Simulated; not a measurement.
# Ba vacancy in BaZrO3

What does a Ba vacancy cost in BaZrO3, and how do its neighbours move? It is set in a cell of 40 host atoms.

Computed with an electronic-structure code (DFT PBE, scalar-relativistic, plane waves, PAW, unless a step's input says otherwise).

2 further runs of the same task are left out: 2 set aside as unsound or not needed.

### Step 1. The starting structure

Symmetry: Pm-3m, No. 221, cubic system. Conventional cell: a = 4.227 Å, b = 4.227 Å, c = 4.227 Å, α = 90.00°, β = 90.00°, γ = 90.00°. Ba (site symmetry m-3m) has 12 O at 2.99 Å as nearest neighbours. Zr (site symmetry m-3m) is surrounded by 6 O at 2.11 Å. Around O (site symmetry 4/mmm) lie 2 Zr at 2.11 Å and 4 Ba at 2.99 Å.

As a file:

```xyz
5
Lattice="4.2268 0.0000 0.0000 0.0000 4.2268 0.0000 0.0000 0.0000 4.2268" Properties=species:S:1:pos:R:3 pbc="T T T"
Ba    0.0000    0.0000    0.0000
Zr    2.1134    2.1134    2.1134
O     2.1134    0.0000    2.1134
O     2.1134    2.1134    0.0000
O     0.0000    2.1134    2.1134
```

It goes back to an entry of the Materials Project.

This cell was relaxed beforehand with the same method: volume 15.10 Å³/atom, gap on the mesh 3.18 eV.

The perfect supercell (rows 2 0 0; 0 -2 0; 0 0 -2 in vectors of this cell) comes from an earlier run at this level (40 atoms, E(σ→0) -94757.6278 eV, gap 3.96 eV on its own mesh).

### Step 2. The defect cell

The atom at (0.000, 0.000, 0.000) of the supercell is taken out. The other atoms start on their ideal sites. Its neighbours are 12 O at 2.99 Å.

### Step 3. Relaxing the defect

Contents of input.yaml:

```yaml
crystal:
  lattice:
    - [8.4536236453, 0.0, 0.0]
    - [0.0, -8.4536236453, 0.0]
    - [0.0, 0.0, -8.4536236453]
  atoms:
    - { symbol: Ba, position: [0.0, 0.0, 0.5] }
    - { symbol: Ba, position: [0.0, 0.5, 0.0] }
    - { symbol: Ba, position: [0.0, 0.5, 0.5] }
    - { symbol: Ba, position: [0.5, 0.0, 0.0] }
    - { symbol: Ba, position: [0.5, 0.0, 0.5] }
    - { symbol: Ba, position: [0.5, 0.5, 0.0] }
    - { symbol: Ba, position: [0.5, 0.5, 0.5] }
    - { symbol: Zr, position: [0.25, 0.25, 0.25] }
    - { symbol: Zr, position: [0.25, 0.25, 0.75] }
    - { symbol: Zr, position: [0.25, 0.75, 0.25] }
    - { symbol: Zr, position: [0.25, 0.75, 0.75] }
    - { symbol: Zr, position: [0.75, 0.25, 0.25] }
    - { symbol: Zr, position: [0.75, 0.25, 0.75] }
    - { symbol: Zr, position: [0.75, 0.75, 0.25] }
    - { symbol: Zr, position: [0.75, 0.75, 0.75] }
    - { symbol: O, position: [0.25, 0.5, 0.25] }
    - { symbol: O, position: [0.25, 0.5, 0.75] }
    - { symbol: O, position: [0.25, 1.0, 0.25], spin: 0.167 }
    - { symbol: O, position: [0.25, 1.0, 0.75], spin: 0.167 }
    - { symbol: O, position: [0.75, 0.5, 0.25] }
    - { symbol: O, position: [0.75, 0.5, 0.75] }
    - { symbol: O, position: [0.75, 1.0, 0.25], spin: 0.167 }
    - { symbol: O, position: [0.75, 1.0, 0.75], spin: 0.167 }
    - { symbol: O, position: [0.25, 0.25, 0.5] }
    - { symbol: O, position: [0.25, 0.25, 1.0], spin: 0.167 }
    - { symbol: O, position: [0.25, 0.75, 0.5] }
    - { symbol: O, position: [0.25, 0.75, 1.0], spin: 0.167 }
    - { symbol: O, position: [0.75, 0.25, 0.5] }
    - { symbol: O, position: [0.75, 0.25, 1.0], spin: 0.167 }
    - { symbol: O, position: [0.75, 0.75, 0.5] }
    - { symbol: O, position: [0.75, 0.75, 1.0], spin: 0.167 }
    - { symbol: O, position: [0.5, 0.25, 0.25] }
    - { symbol: O, position: [0.5, 0.25, 0.75] }
    - { symbol: O, position: [0.5, 0.75, 0.25] }
    - { symbol: O, position: [0.5, 0.75, 0.75] }
    - { symbol: O, position: [0.0, 0.25, 0.25], spin: 0.167 }
    - { symbol: O, position: [0.0, 0.25, 0.75], spin: 0.167 }
    - { symbol: O, position: [0.0, 0.75, 0.25], spin: 0.167 }
    - { symbol: O, position: [0.0, 0.75, 0.75], spin: 0.167 }
  host:
    lattice:
      - [4.2268118227, 0.0, 0.0]
      - [0.0, 4.2268118227, 0.0]
      - [0.0, 0.0, 4.2268118227]
    atoms:
      - { symbol: Ba, position: [0.0, 0.0, 0.0] }
      - { symbol: Zr, position: [0.5, 0.5, 0.5] }
      - { symbol: O, position: [0.5, 0.0, 0.5] }
      - { symbol: O, position: [0.5, 0.5, 0.0] }
      - { symbol: O, position: [0.0, 0.5, 0.5] }
basis:
  ecutwfc: 420
  xc_grid: 2
kpoints:
  mp_grid: { grid: [2, 2, 2], shift: [0.5, 0.5, 0.5] }
hamiltonian:
  xc: pbe
scf:
  occupations: { method: gaussian, width: 0.01 }
output:
  forces: true
  stress: false
  eigenvalues: true
  populations: true
  charged_corrections: { defect_position: [0.0, 0.0, 0.0] }
magnetization:
  spin_polarized: true
relax:
  adjacent_minimum: "off"
  f_tol: 0.025
  max_steps: 45
```

Run with:

```sh
$ dft run input.yaml --threads 4 --pin off --max-ram 6144MiB --backend cpu --events-out ev --progress --plain --runs-dir out
```

Further runs follow: charge 0, second spin start.

Before running it: what results should come out? Wanted: formation energy, neutral; moment, neutral; nearest atoms after relaxation, one image of each, neutral.

As calculated:

```
                                                  quantity           value
                                 formation energy, neutral         8.32 eV
                                           moment, neutral         2.00 μB
nearest atoms after relaxation, one image of each, neutral  12 O at 3.10 Å
```

In words: The neutral defect costs 8.32 eV against the elements. With elemental Ba as the reservoir this is the highest cost; Ba-poor conditions lower it. The neutral defect changes the cell's moment by 2.00 μB. A cell of 40 sites leaves finite-size errors of tenths of an eV, or more where the defect fills or empties host bands. A distortion of lower symmetry was not tried. Where the defect's electrons or holes spill into a band, band filling in so small a cell adds more.

Run times: 3 of the runs behind this took 2.3 to 38 s of wall time each, on 4 threads of Arm Neoverse V1. For example: PBE single point (40 atoms), 5.3 s; PBE phonon run, 38 s. Each time covers all that its run computed. The machines were shared with other jobs. The program was a development build.
